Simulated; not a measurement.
# BrClH2HfO2: the cost of one run

Program: an electronic-structure code, Gaussian basis. Level of theory: the settings change from run to run. These are calculated values, not measurements.

1 further run of the same task is left out (for a known fault of the program). Runs told in other sessions of the task aren't counted.

## (1) The geometry

The structure was relaxed beforehand with PBE0-D4 in a triple-zeta def2 set. Hf takes a core potential in def2 sets; no spin-orbit term is included.

7 atoms, charge 0, spin multiplicity 1.

Atoms are counted from 1 here; the program's logs count them from 0.

Bond lengths: O1–Hf2 1.895 Å, O1–H6 0.952 Å, Hf2–O3 1.895 Å, Hf2–Cl4 2.355 Å, Hf2–Br5 2.516 Å, O3–H7 0.952 Å. Angles: Hf2–O1–H6 171.2°, O1–Hf2–O3 110.8°, O1–Hf2–Cl4 108.8°, O1–Hf2–Br5 109.0°, O3–Hf2–Cl4 108.8°, O3–Hf2–Br5 109.0°, Cl4–Hf2–Br5 110.5°, Hf2–O3–H7 170.6°.

## (2) wB97X-V/ANO-RCC-VTZP

This run has charge +1, multiplicity 2, restricted open-shell orbitals, atoms shaken by 0.08 Å.

File in.yaml:

```yaml
crystal:
  periodic: [false, false, false]
  atoms:
    - {symbol: O, position_ang: [-0.991014, 1.243251, -0.032902]}
    - {symbol: Hf, position_ang: [0.212160, 0.109550, 0.381071]}
    - {symbol: O, position_ang: [0.113195, -1.574433, -0.658677]}
    - {symbol: Cl, position_ang: [0.058025, -0.428829, 2.663682]}
    - {symbol: Br, position_ang: [2.483137, 1.006692, -0.213796]}
    - {symbol: H, position_ang: [-1.845485, 1.843226, -0.814742]}
    - {symbol: H, position_ang: [0.121562, -2.253425, -1.253721]}
basis:
  gaussian: {orbitals: ANO-RCC-VTZP}
total_charge: 1
magnetization: {spin_polarized: false, initial_magnetization: 1}
hamiltonian: {xc: {name: wB97X-V}}
output: {forces: true}
```

On the command line:

```bash
$ dft run in.yaml --threads 4 --pin off --events-out ev --progress --plain --max-ram 10444MiB
```

Q: Estimate wall time and peak memory on 4 threads of Intel Xeon Platinum 8488C, shared host.

About 3.5 min, with a peak of 2.7 GiB.
